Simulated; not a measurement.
# WF2: energy against volume, part 3 of 4

Aim, for WF2: follow energy and moments against volume.

DFT PBE+U, scalar-relativistic, plane waves, PAW. The steps go on from the part before.

## 4. V/V0 = 1.04, start: large parallel starting moments

Input file input.yaml:

```yaml
crystal:
  lattice:
    - [0.0, 2.7149676497, 2.7149676497]
    - [2.7149676497, 0.0, 2.7149676497]
    - [2.7149676497, 2.7149676497, 0.0]
  atoms:
    - { symbol: W, position: [0.0, 0.0, 0.0], spin: 2.5 }
    - { symbol: F, position: [0.25, 0.25, 0.25] }
    - { symbol: F, position: [0.75, 0.75, 0.75] }
basis:
  ecutwfc: 420
kpoints:
  mp_grid: { grid: [10, 10, 10] }
hamiltonian:
  xc: pbe
  hubbard: { sites: [{ species: W, l: d, u_eff: 6.2 }] }
scf:
  occupations: { method: gaussian, width: 0.02 }
output:
  forces: true
  stress: true
  eigenvalues: true
  populations: true
magnetization:
  spin_polarized: true
```

Command:

```sh
$ dft run input.yaml --threads 1 --pin off --max-ram 2560MiB --backend cpu --events-out ev --progress --plain --runs-dir out
```

The program printed:

```text
Warning: RAYON_NUM_THREADS=1 ignored (pool sized by the plan → 1); use --threads N
W: projections on atomic orbitals take those of the free atom [Kr 4d10 4f14] 5s2 5p6 5d4 6s2, of charge +0.00 (hamiltonian.pseudopotentials.projection_atoms); the dataset's partial waves leave at most 6.5e-5 of an orbital's norm unspanned inside its sphere
F: projections on atomic orbitals take those of the free atom [He] 2s2 2p5, of charge +0.00 (hamiltonian.pseudopotentials.projection_atoms); the dataset's partial waves leave at most 1.6e-8 of an orbital's norm unspanned inside its sphere
Engine: dft, x86_64-unknown-linux-gnu
Pseudopotentials: kind: paw
Pseudopotential: W, paw, valence charge 14, recommended cutoff 420 eV (normal), W.paw
Pseudopotential: F, paw, valence charge 7, recommended cutoff 420 eV (normal), F.paw
Functional definition: PBE
  parameter kappa = 0.804
  parameter beta = 0.06672455060314922
  exchange = pbe_x(kappa = kappa, mu = beta*pi^2/3)
  correlation = pbe_c(beta = beta)
Crystal: 3 atoms, lattice volume = 40.024 Å³
Basis set: ecut = 420 eV, 749 PW (Γ), exchange–correlation on 54×54×54 points (8 copies of the dense FFT grid, shifted against one another)
Bands: 20, of which v1, the nominal top of the filled ones, is band 14 counted from 1 (13 counted from 0)
Symmetry: 48 space group operations
Space group: Fm-3m (ITA 225), of the structure as read, at distance tolerance 3.4e-5 Å
Magnetic group: BNS 225.116 (UNI 1618), of the structure as read, at distance tolerance 3.4e-5 Å
k-points: 47 of 1000
Non-local potential: W, projectors of the file, l = 0: 3, l = 1: 2, l = 2: 2, l = 3: 1
Non-local potential: F, projectors of the file, l = 0: 2, l = 1: 2, l = 2: 1
PAW form: soft (Blöchl's): semilocal exchange-correlation on the pseudo side does not see the compensation charge
PAW one-centre angular grid: W, 590 points (default); XC on 64 Gauss nodes
PAW one-centre angular grid: F, 110 points (default); XC on 64 Gauss nodes
Initial density: superposition of atomic densities (chi_scale 0.1, normalization cell, long waves kept (reshape's long-wave potential 0.00 eV rms))
Starting moments: Σ|m| = 2.5 μB on 1 of 3 sites
Initial wavefunctions: pseudopotential atomic-orbital guess
Functional: x = pbe(κ = 0.804, μ = 0.2195149727645171), c = pbe(β = 0.06672455060314922)
SCF iter   1: F=—  HF=-11993.895843 eV  |F-HF|=—  |Δ(HF+E_count)|=         —  Δρ=8.54e-2 (↑8.54e-2 ↓7.08e-2)  dr2=7.03e0  dr2_m=7.82e-1  M=3.998 μB ∫|m|=4.002 μB  β_m=1.00  ethr=3.10e-3  ⟨swp⟩=6.0  Hψ=8011  notcnv=0
preconditioner: auto → Kerker (q_TF=auto, 2.571 Å⁻¹)  [metal: Δε(μ)=0.018 eV  Ē_g=13.396 eV  σ=0.020 eV  W_gap=0.46  n_scr=14 (ndim 8)  ℏωp=26.2 eV  f_vac=0.019  D(μ)=3.35/eV (n_scr^D=50)]
spin=Collinear: Kerker preconditioning applied to the charge; magnetization (m = ρ↑ − ρ↓) channel mixes plain (no charge-response kernel on spin).
SCF iter   2: F=—  HF=-11993.997584 eV  |F-HF|=—  |Δ(HF+E_count)|=   1.02e-1  Δρ=3.57e-2 (↑3.57e-2 ↓2.67e-2)  dr2=2.16e0  dr2_m=3.06e-2  M=4.000 μB ∫|m|=4.106 μB  β_m=1.00  ethr=3.10e-3  ⟨swp⟩=2.8  Hψ=4279  notcnv=0  defer=92
SCF iter   3: F=—  HF=-11993.714658 eV  |F-HF|=—  |Δ(HF+E_count)|=   2.83e-1  Δρ=1.54e-2 (↑1.52e-2 ↓1.54e-2)  dr2=4.53e-1  dr2_m=4.29e-3  M=4.000 μB ∫|m|=4.093 μB  β_m=1.00  ethr=3.10e-3  ⟨swp⟩=2.7  Hψ=3348  notcnv=0  defer=92
SCF iter   4: F=—  HF=-11993.687745 eV  |F-HF|=—  |Δ(HF+E_count)|=   2.69e-2  Δρ=7.89e-3 (↑7.89e-3 ↓4.43e-3)  dr2=3.17e-2  dr2_m=5.35e-3  M=3.998 μB ∫|m|=4.074 μB  β_m=0.30  ethr=1.62e-3  ⟨swp⟩=2.9  Hψ=3996  notcnv=0  defer=89
SCF iter   5: F=—  HF=-11993.753664 eV  |F-HF|=—  |Δ(HF+E_count)|=   6.59e-2  Δρ=5.00e-3 (↑5.00e-3 ↓2.96e-3)  dr2=1.34e-2  dr2_m=2.37e-3  M=3.998 μB ∫|m|=4.086 μB  β_m=1.00  ethr=1.13e-4  ⟨swp⟩=2.5  Hψ=2696  notcnv=0  defer=89
SCF iter   6: F=—  HF=-11993.792440 eV  |F-HF|=—  |Δ(HF+E_count)|=   3.88e-2  Δρ=1.96e-3 (↑1.96e-3 ↓1.28e-3)  dr2=2.42e-3  dr2_m=7.34e-5  M=3.998 μB ∫|m|=4.098 μB  β_m=1.00  ethr=4.79e-5  ⟨swp⟩=2.4  Hψ=4077  notcnv=0  defer=86
SCF iter   7: F=—  HF=-11993.807807 eV  |F-HF|=—  |Δ(HF+E_count)|=   1.54e-2  Δρ=8.64e-4 (↑8.64e-4 ↓7.73e-4)  dr2=7.99e-4  dr2_m=1.36e-5  M=3.998 μB ∫|m|=4.100 μB  β_m=0.30  ethr=8.63e-6  ⟨swp⟩=2.1  Hψ=2977  notcnv=0  defer=86
SCF iter   8: F=—  HF=-11993.816044 eV  |F-HF|=—  |Δ(HF+E_count)|=   8.24e-3  Δρ=3.84e-4 (↑2.66e-4 ↓3.84e-4)  dr2=6.00e-5  dr2_m=1.94e-5  M=3.998 μB ∫|m|=4.102 μB  β_m=1.00  ethr=2.85e-6  ⟨swp⟩=2.1  Hψ=3562  notcnv=0  defer=85
SCF iter   9: F=—  HF=-11993.819775 eV  |F-HF|=—  |Δ(HF+E_count)|=   3.73e-3  Δρ=2.21e-4 (↑2.20e-4 ↓2.21e-4)  dr2=2.18e-5  dr2_m=4.97e-6  M=3.998 μB ∫|m|=4.106 μB  β_m=1.00  ethr=2.14e-7  ⟨swp⟩=2.0  Hψ=3150  notcnv=0  defer=85
SCF iter  10: F=—  HF=-11993.821671 eV  |F-HF|=—  |Δ(HF+E_count)|=   1.90e-3  Δρ=1.61e-4 (↑1.61e-4 ↓4.00e-5)  dr2=9.01e-6  dr2_m=2.07e-6  M=3.998 μB ∫|m|=4.108 μB  β_m=0.30  ethr=7.80e-8  ⟨swp⟩=2.0  Hψ=3632  notcnv=0  defer=85
Mixer restart at iter 10: flushing history
spin-set hold released at iteration 10 (site moments contracting): the magnetisation degrees of freedom join the quasi-Newton model from the next iteration; the mixer history was flushed
SCF iter  11: F=—  HF=-11993.822592 eV  |F-HF|=—  |Δ(HF+E_count)|=   9.21e-4  Δρ=1.01e-4 (↑1.01e-4 ↓7.33e-5)  dr2=2.40e-6  dr2_m=2.33e-6  M=3.998 μB ∫|m|=4.109 μB  β_m=0.65  ethr=3.22e-8  ⟨swp⟩=1.9  Hψ=2263  notcnv=0  defer=85
SCF iter  12: F=—  HF=-11993.823508 eV  |F-HF|=—  |Δ(HF+E_count)|=   9.15e-4  Δρ=1.11e-4 (↑1.11e-4 ↓2.78e-5)  dr2=2.17e-6  dr2_m=1.31e-6  M=3.998 μB ∫|m|=4.111 μB  β_m=0.62  ethr=8.57e-9  ⟨swp⟩=2.1  Hψ=3119  notcnv=0  defer=85
SCF iter  13: F=—  HF=-11993.823508 eV  |F-HF|=—  |Δ(HF+E_count)|=   6.18e-9  Δρ=3.84e-5 (↑3.33e-5 ↓3.84e-5)  dr2=3.30e-7  dr2_m=4.28e-7  M=3.998 μB ∫|m|=4.112 μB  β_m=0.81  ethr=7.73e-9  ⟨swp⟩=2.2  Hψ=2672  notcnv=0  defer=85
SCF iter  14: F=—  HF=-11993.823508 eV  |F-HF|=—  |Δ(HF+E_count)|=   2.51e-7  Δρ=1.62e-5 (↑1.62e-5 ↓6.26e-6)  dr2=1.13e-7  dr2_m=3.09e-8  M=3.998 μB ∫|m|=4.112 μB  β_m=0.91  ethr=3.57e-10  ⟨swp⟩=8.3  Hψ=8274  notcnv=0
SCF iter  15: F=-11993.823508 eV  HF=-11993.823508 eV  |F-HF|=3.20e-9  |Δ(HF+E_count)|=   3.38e-8  Δρ=2.72e-6 (↑2.72e-6 ↓2.47e-6)  dr2=2.11e-8  dr2_m=5.07e-11  M=3.998 μB ∫|m|=4.112 μB  ethr=3.57e-10  ⟨swp⟩=5.0  Hψ=6967  notcnv=0
SCF 1 converged in 15 iterations: F = -11993.823508 eV  dr2 = 2.11e-8
Symmetry: 12 space group operations
k-points: 116 of 1000
Initial density: read from a saved state, or passed on in memory by an earlier SCF of this step, an earlier step, the calling program or the single point that the run made first
Starting moments: Σ|m| = 2.5 μB on 1 of 3 sites; this step starts from the density that it was given
SCF iter   1: F=—  HF=-11994.550074 eV  |F-HF|=—  |Δ(HF+E_count)|=         —  Δρ=4.53e-2 (↑4.53e-2 ↓3.22e-5)  dr2=3.93e-1  dr2_m=1.89e-1  M=4.000 μB ∫|m|=4.003 μB  ethr=3.57e-6  ⟨swp⟩=1.0  Hψ=34106  notcnv=0
preconditioner: auto → Kerker (q_TF=auto, 2.571 Å⁻¹)  [metal: Δε(μ)=0.006 eV  Ē_g=16.087 eV  σ=0.020 eV  W_gap=0.15  n_scr=14 (ndim 8)  ℏωp=26.2 eV  f_vac=0.057  D(μ)=0.91/eV (n_scr^D=8)]
spin=Collinear: Kerker preconditioning applied to the charge; magnetization (m = ρ↑ − ρ↓) channel mixes plain (no charge-response kernel on spin).
SCF iter   2: F=—  HF=-11994.604476 eV  |F-HF|=—  |Δ(HF+E_count)|=         —  Δρ=5.22e-3 (↑3.77e-3 ↓5.22e-3)  dr2=1.81e-2  dr2_m=9.27e-4  M=4.000 μB ∫|m|=4.003 μB  ethr=3.57e-6  ⟨swp⟩=1.0  Hψ=28834  notcnv=0
SCF iter   3: F=—  HF=-11994.597492 eV  |F-HF|=—  |Δ(HF+E_count)|=   6.98e-3  Δρ=7.58e-4 (↑7.58e-4 ↓6.77e-4)  dr2=5.09e-4  dr2_m=8.68e-5  M=4.000 μB ∫|m|=4.003 μB  ethr=3.57e-6  ⟨swp⟩=1.0  Hψ=15038  notcnv=0
SCF iter   4: F=—  HF=-11994.597348 eV  |F-HF|=—  |Δ(HF+E_count)|=   1.45e-4  Δρ=1.67e-4 (↑1.67e-4 ↓4.20e-5)  dr2=7.06e-6  dr2_m=2.06e-6  M=4.000 μB ∫|m|=4.003 μB  ethr=1.82e-6  ⟨swp⟩=1.0  Hψ=11908  notcnv=0
SCF iter   5: F=—  HF=-11994.597346 eV  |F-HF|=—  |Δ(HF+E_count)|=   1.18e-6  Δρ=1.62e-5 (↑7.45e-6 ↓1.62e-5)  dr2=8.21e-8  dr2_m=1.06e-8  M=4.000 μB ∫|m|=4.003 μB  ethr=3.57e-10  ⟨swp⟩=2.0  Hψ=14344  notcnv=0
SCF iter   6: F=-11994.597346 eV  HF=-11994.597346 eV  |F-HF|=1.45e-9  |Δ(HF+E_count)|=   1.85e-8  Δρ=2.03e-6 (↑2.03e-6 ↓8.78e-7)  dr2=1.90e-9  dr2_m=1.71e-10  M=4.000 μB ∫|m|=4.003 μB  ethr=2.93e-10  ⟨swp⟩=1.0  Hψ=12014  notcnv=0
SCF iter   7: F=-11994.597346 eV  HF=-11994.597346 eV  |F-HF|=1.46e-9  |Δ(HF+E_count)|=  1.64e-11  Δρ=2.04e-6 (↑2.04e-6 ↓8.78e-7)  dr2=1.90e-9  dr2_m=1.71e-10  M=4.000 μB ∫|m|=4.003 μB  ethr=6.77e-12  ⟨swp⟩=1.0  Hψ=14905  notcnv=0
SCF 2 converged in 7 iterations: F = -11994.597346 eV  dr2 = 1.90e-9
iter 1 solved again at ethr=2.42e-8 eV; its pass at ethr=3.10e-3 eV (dr2=6.79e-6 eV) is discarded
SCF iter   1: F=—  HF=-11994.597346 eV  |F-HF|=—  |Δ(HF+E_count)|=         —  Δρ=2.04e-6 (↑2.04e-6 ↓7.76e-7)  dr2=1.72e-9  dr2_m=1.95e-10  M=4.000 μB ∫|m|=4.003 μB  β_m=0.30  ethr=2.42e-8  ⟨swp⟩=3.4  Hψ=34218  notcnv=0
preconditioner: auto → Kerker (q_TF=auto, 2.571 Å⁻¹)  [metal: Δε(μ)=0.003 eV  Ē_g=15.825 eV  σ=0.020 eV  W_gap=0.08  n_scr=14 (ndim 8)  ℏωp=26.2 eV  f_vac=0.064  D(μ)=0.70/eV (n_scr^D=0)]
spin=Collinear: Kerker preconditioning applied to the charge; magnetization (m = ρ↑ − ρ↓) channel mixes plain (no charge-response kernel on spin).
SCF iter   2: F=-11994.597346 eV  HF=-11994.597346 eV  |F-HF|=4.75e-10  |Δ(HF+E_count)|=  8.31e-10  Δρ=1.23e-6 (↑1.23e-6 ↓4.02e-7)  dr2=7.04e-10  dr2_m=9.39e-11  M=4.000 μB ∫|m|=4.003 μB  ethr=6.14e-12  ⟨swp⟩=5.3  Hψ=16253  notcnv=0
SCF 3 converged in 2 iterations: F = -11994.597346 eV  dr2 = 7.04e-10
Symmetry: 4 space group operations
k-points: 282 of 1000
Initial wavefunctions: those read from a saved state, or passed on in memory by an earlier step or the calling program
iter 1 solved again at ethr=2.52e-12 eV; its pass at ethr=3.57e-6 eV (dr2=7.07e-10 eV) is discarded
SCF iter   1: F=—  HF=-11994.597346 eV  |F-HF|=—  |Δ(HF+E_count)|=         —  Δρ=1.24e-6 (↑1.24e-6 ↓4.04e-7)  dr2=7.07e-10  dr2_m=9.35e-11  M=4.000 μB ∫|m|=4.003 μB  ethr=2.52e-12  ⟨swp⟩=1.0  Hψ=64134  notcnv=0
spin=Collinear: Kerker preconditioning applied to the charge; magnetization (m = ρ↑ − ρ↓) channel mixes plain (no charge-response kernel on spin).
SCF iter   2: F=—  HF=-11994.597332 eV  |F-HF|=—  |Δ(HF+E_count)|=   1.43e-5  Δρ=9.41e-5 (↑9.41e-5 ↓6.54e-5)  dr2=5.89e-6  dr2_m=1.78e-7  M=4.000 μB ∫|m|=4.003 μB  ethr=3.57e-6  ⟨swp⟩=1.0  Hψ=44705  notcnv=0
SCF iter   3: F=—  HF=-11994.597346 eV  |F-HF|=—  |Δ(HF+E_count)|=   1.43e-5  Δρ=6.60e-6 (↑6.60e-6 ↓5.84e-6)  dr2=4.56e-8  dr2_m=2.11e-9  M=4.000 μB ∫|m|=4.003 μB  ethr=3.57e-10  ⟨swp⟩=1.9  Hψ=27277  notcnv=0
SCF iter   4: F=-11994.597346 eV  HF=-11994.597346 eV  |F-HF|=1.46e-11  |Δ(HF+E_count)|=   4.11e-9  Δρ=1.97e-7 (↑1.54e-7 ↓1.97e-7)  dr2=2.14e-11  dr2_m=1.32e-12  M=4.000 μB ∫|m|=4.003 μB  ethr=1.95e-10  ⟨swp⟩=1.0  Hψ=24836  notcnv=0
an SCF along what the orbitals of the run's state read of its open shells (or to have them read: on a GPU, or by another smearing), with 44 of the crystal's symmetry operations given up (282 k-points in place of 47), reached no lower state that the run goes on to. This is no proof of a minimum
SCF converged after 2 iterations
Magnetization: 4.0000 μB (16.0000 up, 12.0000 down)
Absolute magnetization: 4.0033 μB (∫|ρ↑−ρ↓|, with the PAW one-centre terms)
Spin contamination: 0.0123 ħ² per cell (⟨S²⟩ above its minimum at these occupations)
Per-site moments (μB) at R_I (Å): [(2.428115480456504, 0.9698827689759165), (0.09923178741047717, 0.9698827689759165), (0.09923178741047767, 0.9698827689759165)]
Free energy (F): -11994.597346 eV
Harris-Foulkes:  -11994.597346 eV  (|F-HF|=4.75e-10)
Internal energy: -11994.597207 eV  (E = F + TS)
E sigma→0 (E₀):  -11994.597277 eV
Entropy (-TS):   -0.000140 eV (-0.047 meV/atom)
Fermi energy:    11.778986 eV
--- Per-component energies (eV) ---
  E_band       = -243.285666
  E_kinetic    = 870.272275
  E_local      = -2011.550440  (includes V_loc(G=0)·N_el)
  E_nonlocal   = 153.850043
  E_hartree    = 728.640578
  E_xc         = -424.874219
  E_vxc        = -441.216592  (∫ρ·V_xc dr)
  E_hubbard    = 1.359763  (on-site DFT+U / exact-exchange correction)
  E_vhub       = -10.786827  (the Hubbard potential's part of the band-sum identity)
  E_paw        = -8966.558251  (= ΣΔE_a)
  E_vpaw       = -261.138634  (= ΣTr[D̂ρ^β])
  E_aug_tail   = 0.004080  (compensation charges beyond the density's cutoff)
  E_ewald      = -2345.741035
  E_smearing   = -0.000140  (= −TS)
  E_closure    = 0.000000  (closes the sum)
  Σ components = -11994.597346   (vs F -11994.597346, Δ=0.00e0)
--- Forces (eV/Å), atoms counted from 1 ---
  atom   1  W      0.00000000     0.00000000    -0.00000000
  atom   2  F     -0.71848428    -0.71848428    -0.71848428
  atom   3  F      0.71848428     0.71848428     0.71848428
  max |Σ_I F_I| component: 2.22e-16 eV/Å
--- Stress (GPa, compression-positive) ---
       18.799165     -10.323505     -10.323505
      -10.323505      18.799165     -10.323505
      -10.323505     -10.323505      18.799165
  P = ⅓ Tr σ = 18.7992 GPa (187.992 kbar)
--- Band table (eV; the first three rows and the last of 232) ---
  k-point 0 ↑: bands = ["-62.8270", "-27.6631", "-27.2381", "-27.2381", "-14.0393", "-12.9955", "2.3216", "2.3216", "3.7443", "5.7482", "5.8122", "5.8122", "7.5812", "7.5812", "10.3575", "11.9446", "11.9446", "15.8471", "20.9924", "21.0151"]
  k-point 1 ↑: bands = ["-62.8269", "-27.6647", "-27.2449", "-27.2390", "-13.9987", "-13.0413", "2.3892", "2.4833", "3.7905", "5.5560", "5.6048", "5.6458", "7.7153", "7.7322", "10.7266", "11.7797", "11.8713", "15.7880", "20.2894", "21.2047"]
  k-point 2 ↑: bands = ["-62.8272", "-27.6690", "-27.2624", "-27.2414", "-13.8968", "-13.1555", "2.5662", "2.9275", "3.9068", "5.0569", "5.2882", "5.3359", "7.9612", "7.9956", "10.9550", "11.6880", "12.0020", "15.6481", "19.0096", "21.7833"]
  k-point 115 ↓: bands = ["-61.2734", "-25.9900", "-24.9825", "-24.9825", "-13.2417", "-13.2243", "4.3786", "4.7057", "4.8693", "4.8693", "5.2757", "5.2757", "15.8628", "16.6938", "16.6938", "16.7700", "17.3852", "18.1869", "18.1869", "25.3076"]
Occupation matrices written to <dir>
--- Löwdin populations: 3 sites ---
  site symbol       q [e]    m [muB]
     0      W     12.7729     3.8453
     1      F      7.5643     0.0608
     2      F      7.5643     0.0608
  spilling = 0.003517 (of n_electrons = 28.000000)
```

Wall time 3.6 min (1 thread of AMD EPYC (Zen 3), shared host); peak memory 1.4 GiB.

Result: -3998.1991 eV/atom at zero smearing, pressure 18.80 GPa, largest force 1.244 eV/Å and no gap on the mesh. Site moments in spheres: W +2.43, F +0.10 (×2) μB; cell moment 4.00 μB. The log warns that the count of filled bands differs between k-points.

[end of part 3 of 4]
